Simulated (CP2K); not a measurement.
# CH4BClO (SMILES BC(O)Cl) at PM6, part 2 of 2

CP2K 2026.2. The steps go on from the part before.

## (3) The triplet at the same level

The input, molecule.xyz:

```xyz
8

B      0.018400     1.157900    -0.006000
C      0.067500    -0.374700    -0.193900
O      0.010300    -0.981200     1.052200
Cl    -1.231800    -0.926500    -1.176300
H     -0.008100     1.897400    -0.985700
H     -0.114200     1.699300     1.057400
H      1.050100    -0.607100    -0.713200
H      0.300000    -1.922200     0.909600
```

The input, qs.inp:

```
&GLOBAL
  PROJECT_NAME qs
  RUN_TYPE ENERGY
  PRINT_LEVEL MEDIUM
&END GLOBAL
&FORCE_EVAL
  METHOD Quickstep
  &DFT
    MULTIPLICITY 3
    UKS T
    &QS
      METHOD PM6
      EPS_DEFAULT 1.0E-10
      &SE
        &COULOMB
          CUTOFF [angstrom] 50
          RC_RANGE [angstrom] 0
        &END COULOMB
        &EXCHANGE
          CUTOFF [angstrom] 50
          RC_RANGE [angstrom] 0
        &END EXCHANGE
      &END SE
    &END QS
    # no periodic images
    &POISSON
      PERIODIC NONE
      POISSON_SOLVER ANALYTIC
    &END POISSON
    # SCF settings
    &SCF
      SCF_GUESS ATOMIC
      EPS_SCF 1.0E-06
      MAX_SCF 100
      ADDED_MOS 2
      &DIAGONALIZATION
        ALGORITHM STANDARD
      &END DIAGONALIZATION
      &MIXING
        METHOD DIRECT_P_MIXING
        ALPHA 0.4
      &END MIXING
    &END SCF
    &PRINT
      &MOMENTS
        PERIODIC F
        REFERENCE COM
        MAX_MOMENT 1
      &END MOMENTS
      &MO ON
        ENERGIES T
        OCCUPATION_NUMBERS T
        NDIGITS 6
        &EACH
          QS_SCF 0
        &END EACH
        ADD_LAST NUMERIC
      &END MO
      &HIRSHFELD OFF
      &END HIRSHFELD
    &END PRINT
  &END DFT
  # atoms, cell and kinds
  &SUBSYS
    # vacuum box
    &CELL
      ABC 12.3 13.8 12.2
      PERIODIC NONE
    &END CELL
    &TOPOLOGY
      COORD_FILE_NAME molecule.xyz
      COORD_FILE_FORMAT XYZ
      &CENTER_COORDINATES
      &END CENTER_COORDINATES
    &END TOPOLOGY
  &END SUBSYS
&END FORCE_EVAL
```

The run is started by

```bash
$ OMP_NUM_THREADS=1 cp2k.psmp -i qs.inp -o qs.out
```

Log:

```text
CP2K| version string:                                       CP2K version 2026.2
 CP2K| Input file name                                                    qs.inp

 GLOBAL| Basis set file name                                           BASIS_SET
 GLOBAL| Potential file name                                           POTENTIAL
 GLOBAL| Coordinate file name                                       molecule.xyz
 GLOBAL| Method name                                                        CP2K
 GLOBAL| Project name                                                         qs
 GLOBAL| Run type                                                         ENERGY
 GLOBAL| FFT library                                                       FFTW3
 GLOBAL| Diagonalization library                                       ScaLAPACK
 GLOBAL| Global print level                                               MEDIUM
 GLOBAL| Total number of message passing processes                             1
 GLOBAL| Number of threads for this process                                    1
 GLOBAL| CPU model name                                                  UNKNOWN

 CELL| Volume [angstrom^3]:                                          2070.828000
 CELL| Vector a [angstrom]:      12.300     0.000     0.000   |a| =    12.300000
 CELL| Vector b [angstrom]:       0.000    13.800     0.000   |b| =    13.800000
 CELL| Vector c [angstrom]:       0.000     0.000    12.200   |c| =    12.200000
 CELL| Angle (b,c), alpha [degree]:                                    90.000000
 CELL| Angle (a,c), beta  [degree]:                                    90.000000
 CELL| Angle (a,b), gamma [degree]:                                    90.000000
 CELL| Numerically orthorhombic:                                             YES
 CELL| Periodicity                                                          NONE

 GENERATE|  Preliminary Number of Bonds generated:                             0
 GENERATE|  Achieved consistency in connectivity generation.

                                   2008 - 2015

 SEMIEMPIRICAL|                             Coulomb Integral cutoff/taper values
 SEMIEMPIRICAL| Cutoff [a.u.]                                             94.486
 SEMIEMPIRICAL| Taper  [a.u.]                                             94.486
 SEMIEMPIRICAL| Range  [a.u.]                                              0.000

 SEMIEMPIRICAL|                            Exchange Integral cutoff/taper values
 SEMIEMPIRICAL| Cutoff [a.u.]                                             94.486
 SEMIEMPIRICAL| Taper  [a.u.]                                             94.486
 SEMIEMPIRICAL| Range  [a.u.]                                              0.000

 ATOMIC KIND INFORMATION

  1. Atomic kind: B                                     Number of atoms:       1

     Orbital Basis Set                                              Boron_STO-6G

       Number of orbital shell sets:                                           2
       Number of orbital shells:                                               2
       Number of primitive Cartesian functions:                               12
       Number of Cartesian basis functions:                                    4
       Number of spherical basis functions:                                    4
       Norm type:                                                              2

     AE Potential information for                                          Boron
       Gaussian exponent of the core charge distribution:               2.974420
       Electronic configuration (s p d ...):                       2   1   0   0

  2. Atomic kind: C                                     Number of atoms:       1

     Orbital Basis Set                                             Carbon_STO-6G

       Number of orbital shell sets:                                           2
       Number of orbital shells:                                               2
       Number of primitive Cartesian functions:                               12
       Number of Cartesian basis functions:                                    4
       Number of spherical basis functions:                                    4
       Norm type:                                                              2

     AE Potential information for                                         Carbon
       Gaussian exponent of the core charge distribution:               3.373250
       Electronic configuration (s p d ...):                       2   2   0   0

  3. Atomic kind: O                                     Number of atoms:       1

     Orbital Basis Set                                             Oxygen_STO-6G

       Number of orbital shell sets:                                           2
       Number of orbital shells:                                               2
       Number of primitive Cartesian functions:                               12
       Number of Cartesian basis functions:                                    4
       Number of spherical basis functions:                                    4
       Norm type:                                                              2

     AE Potential information for                                         Oxygen
       Gaussian exponent of the core charge distribution:               3.753049
       Electronic configuration (s p d ...):                       2   4   0   0

  4. Atomic kind: Cl                                    Number of atoms:       1

     Orbital Basis Set                                           Chlorine_STO-6G

[... 100 lines left out ...]
  Step     Update method      Time    Convergence         Total energy    Change
[... 43 lines left out ...]
  *** SCF run converged in    41 steps ***

  Core-core repulsion energy [eV]:                           1388.83486606698034
  Core Hamiltonian energy [eV]:                             -1243.20923795525823
  Two-electron integral energy [eV]:                        -1838.88343145072531
  Electronic energy [eV]:                                   -2162.65095368062111

  Total energy [eV]:                                         -773.81608761364055

  Atomic reference energy [eV]:                               775.93496294774911
  Heat of formation [kcal/mol]:                                48.86242986340279

 MO| ALPHA EIGENVALUES AND OCCUPATION NUMBERS
 MO|
 MO|  Index      Eigenvalue [a.u.]        Eigenvalue [eV]             Occupation
 MO|      1              -1.119264             -30.456730               1.000000
 MO|      2              -1.029862             -28.023960               1.000000
 MO|      3              -0.878993             -23.918618               1.000000
[... 11 lines of this table left out ...]
 MO|     15               0.085436               2.324829               0.000000
 MO| Sum:                                                              13.000000
 MO| E(Fermi):           -0.265385 a.u.         -7.221485 eV
 MO| Band gap:            0.263488 a.u.          7.169877 eV

 MO| BETA EIGENVALUES AND OCCUPATION NUMBERS
 MO|
 MO|  Index      Eigenvalue [a.u.]        Eigenvalue [eV]             Occupation
 MO|      1              -1.113298             -30.294388               1.000000
 MO|      2              -0.908986             -24.734761               1.000000
 MO|      3              -0.801489             -21.809620               1.000000
[... 9 lines of this table left out ...]
 MO|     13              -0.000624              -0.016982               0.000000
 MO| Sum:                                                              11.000000
 MO| E(Fermi):           -0.386582 a.u.        -10.519441 eV
 MO| Band gap:            0.257160 a.u.          6.997669 eV

 POPULATION ANALYSIS

 # Atom  Element  Kind  Atomic population (alpha,beta)   Net charge  Spin moment
      1     B        1           1.660680     1.397989    -0.058670     0.262691
      2     C        2           2.393098     1.822748    -0.215846     0.570350
      3     O        3           3.252947     3.239616    -0.492563     0.013331
[... 4 lines of this table left out ...]
      8     H        5           0.352217     0.343702     0.304081     0.008515
 # Total charge and spin        13.000000    11.000000     0.000000

 SE_DIPOLE| Dipole type                                             non-periodic
 SE_DIPOLE| Moment [a.u.]          -0.40258124       0.51663493       0.71618439
 SE_DIPOLE| Moment [Debye]         -1.02325934       1.31315488       1.82035896
 SE_DIPOLE| Derivative [a.u.]       0.00000000       0.00000000       0.00000000

 ENERGY| Total FORCE_EVAL ( QS ) energy [hartree]            -28.437219205490635

 MEMORY| Estimated peak process memory [MiB]                                 138

 -------------------------------------------------------------------------------
 ----                             MULTIGRID INFO                            ----
 -------------------------------------------------------------------------------
 total grid count     :          3660              cutoff [a.u.]            1.00

 -------------------------------------------------------------------------------
 -                                                                             -
 -                                T I M I N G                                  -
 -                                                                             -
 -------------------------------------------------------------------------------
 SUBROUTINE                       CALLS  ASD         SELF TIME        TOTAL TIME
                                MAXIMUM       AVERAGE  MAXIMUM  AVERAGE  MAXIMUM
 CP2K                                 1  1.0    0.004    0.004    0.165    0.165
 qs_energies                          1  2.0    0.000    0.000    0.152    0.152
 scf_env_do_scf                       1  3.0    0.000    0.000    0.149    0.149
 scf_env_do_scf_inner_loop           41  4.0    0.002    0.002    0.149    0.149
 qs_scf_new_mos                      41  5.0    0.001    0.001    0.106    0.106
 calculate_dm_sparse                 82  6.0    0.000    0.000    0.068    0.068
 cp_dbcsr_plus_fm_fm_t               82  7.0    0.001    0.001    0.068    0.068
 dbcsr_multiply_generic              82  8.0    0.003    0.003    0.051    0.051
 qs_ks_update_qs_env                 41  5.0    0.000    0.000    0.034    0.034
 rebuild_ks_matrix                   41  6.0    0.000    0.000    0.033    0.033
 build_se_fock_matrix                41  7.0    0.001    0.001    0.033    0.033
 make_m2s                           164  9.0    0.002    0.002    0.026    0.026
 build_fock_matrix_coulomb           41  8.0    0.006    0.006    0.022    0.022
 dbcsr_finalize                    1413 10.3    0.004    0.004    0.016    0.016
 dbcsr_complete_redistribute        246  8.3    0.008    0.008    0.015    0.015
 -------------------------------------------------------------------------------

 -------------------------------------------------------------------------------
```

Wall time 0.56 s (1 thread of Arm Neoverse N1, shared host); peak memory 0.14 GiB.

## (4) What came out

This closing draws on all 2 parts.

Level: PM6.

| quantity | value |
| --- | --- |
| singlet: total energy | -28.56674 Eh |
| singlet: dipole moment | 2.16 D |
| singlet: HOMO energy | -10.59 eV |
| singlet: heat of formation | -32.4 kcal/mol |
| triplet: total energy | -28.43722 Eh |
| triplet: dipole moment | 2.47 D |
| triplet: HOMO energy (highest over α and β) | -7.22 eV |
| triplet: LUMO energy (lowest over α and β) | -3.52 eV |
| triplet: heat of formation | 48.9 kcal/mol |
| vertical energy of the triplet above the singlet | 3.525 eV |

At this shape the triplet lies 3.52 eV (81 kcal/mol) above the singlet.
